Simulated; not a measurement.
# SrMnO3: the cost of one run

Computed with an electronic-structure code (DFT r²SCAN, scalar-relativistic, plane waves, PAW, unless a step's input says otherwise).

## (1) The starting structure

It takes space group P6_3/mmc (No. 194, hexagonal). Conventional cell: a = 5.441 Å, b = 5.441 Å, c = 9.044 Å, α = 90.00°, β = 90.00°, γ = 120.00°. Around Sr (site symmetry -3m) lie 12 O at 2.72 to 2.83 Å. Sr (site symmetry -6m2) is surrounded by 12 O at 2.72 to 2.75 Å. Mn (site symmetry 3m) is surrounded by 6 O at 1.87 to 1.90 Å. Around O (site symmetry mm2) lie 2 Mn at 1.90 Å and 4 Sr at 2.72 to 2.83 Å. O (site symmetry 2/m) has 2 Mn at 1.87 Å as nearest neighbours.

Structure file:

```cif
data_structure
_symmetry_space_group_name_H-M 'P6_3/mmc'
_symmetry_Int_Tables_number 194
_cell_length_a 5.4407
_cell_length_b 5.4407
_cell_length_c 9.0436
_cell_angle_alpha 90.000
_cell_angle_beta 90.000
_cell_angle_gamma 120.000
_cell_volume 231.83
loop_
_atom_site_label
_atom_site_type_symbol
_atom_site_symmetry_multiplicity
_atom_site_Wyckoff_symbol
_atom_site_fract_x
_atom_site_fract_y
_atom_site_fract_z
_atom_site_occupancy
Sr1 Sr 2 a 0.00000 0.00000 0.00000 1
Sr2 Sr 2 c 0.33333 0.66667 0.25000 1
Mn1 Mn 4 f 0.33333 0.66667 0.61311 1
O1 O 6 h 0.81897 0.63795 0.25000 1
O2 O 6 g 0.50000 0.00000 0.00000 1
```

An earlier run at r²SCAN left this cell at 11.592 Å³/atom and -0.08 GPa (6×6×4 mesh). The large moments point both ways and cancel.

## (2) Field gradients and densities at the nuclei

The input, input.yaml:

```yaml
crystal:
  lattice:
    - [5.4406642021, 0.0, 0.0]
    - [-2.7203321011, 4.7117534125, 0.0]
    - [0.0, 0.0, 9.0436194546]
  atoms:
    - { symbol: Sr, position: [0.0, 0.0, -1.79e-08] }
    - { symbol: Sr, position: [0.0, 0.0, 0.4999999821] }
    - { symbol: Sr, position: [0.3333333333, 0.6666666667, 0.250000064] }
    - { symbol: Sr, position: [0.6666666667, 0.3333333333, 0.750000064] }
    - { symbol: Mn, position: [0.3333333333, 0.6666666667, 0.6131072274], spin: 2.62 }
    - { symbol: Mn, position: [0.6666666667, 0.3333333333, 0.1131072274], spin: 2.62 }
    - { symbol: Mn, position: [0.3333333333, 0.6666666667, 0.8868927573], spin: -2.62 }
    - { symbol: Mn, position: [0.6666666667, 0.3333333333, 0.3868927573], spin: -2.62 }
    - { symbol: O, position: [0.8189731246, 0.6379462491, 0.2499999893] }
    - { symbol: O, position: [0.1810268754, 0.8189731246, 0.7499999893] }
    - { symbol: O, position: [0.3620537509, 0.1810268754, 0.2499999893] }
    - { symbol: O, position: [0.1810268754, 0.3620537509, 0.7499999893] }
    - { symbol: O, position: [0.8189731246, 0.1810268754, 0.2499999893] }
    - { symbol: O, position: [0.6379462491, 0.8189731246, 0.7499999893] }
    - { symbol: O, position: [0.4999999943, -1.15e-08, 5.0e-10] }
    - { symbol: O, position: [0.5000000057, 0.4999999943, 0.5000000005] }
    - { symbol: O, position: [1.15e-08, 0.5000000057, 5.0e-10] }
    - { symbol: O, position: [0.5000000057, 1.15e-08, 0.5000000005] }
    - { symbol: O, position: [0.4999999943, 0.5000000057, 5.0e-10] }
    - { symbol: O, position: [-1.15e-08, 0.4999999943, 0.5000000005] }
basis:
  ecutwfc: 500
  ecutrho_ratio: 4
kpoints:
  mp_grid: { grid: [6, 6, 4] }
hamiltonian:
  xc: r2scan
scf:
  occupations: { method: gaussian, width: 0.05 }
output:
  forces: true
  stress: true
  eigenvalues: true
  populations: true
  efg:
    contact_densities: true
    quadrupole_moments_barn: { Mn: 0.33, Sr: 0.305, O: -0.02558 }
magnetization:
  spin_polarized: true
checkpoint:
  read: start.run
  write: ck
  compress: false
  write_wavefunctions: false
  write_every: 100000
```

start.run is the folder with the converged state of an earlier run on this cell.

The run is started by

```sh
dft run input.yaml --threads 8 --pin off --max-ram 22528MiB --backend cpu --events-out ev --progress --plain --runs-dir out
```

**Question.** How long does this run take on 8 threads of Intel Xeon 6975P-C (Granite Rapids), shared host, and how much memory does it need?

About 14 s, with a peak of 2.5 GiB.
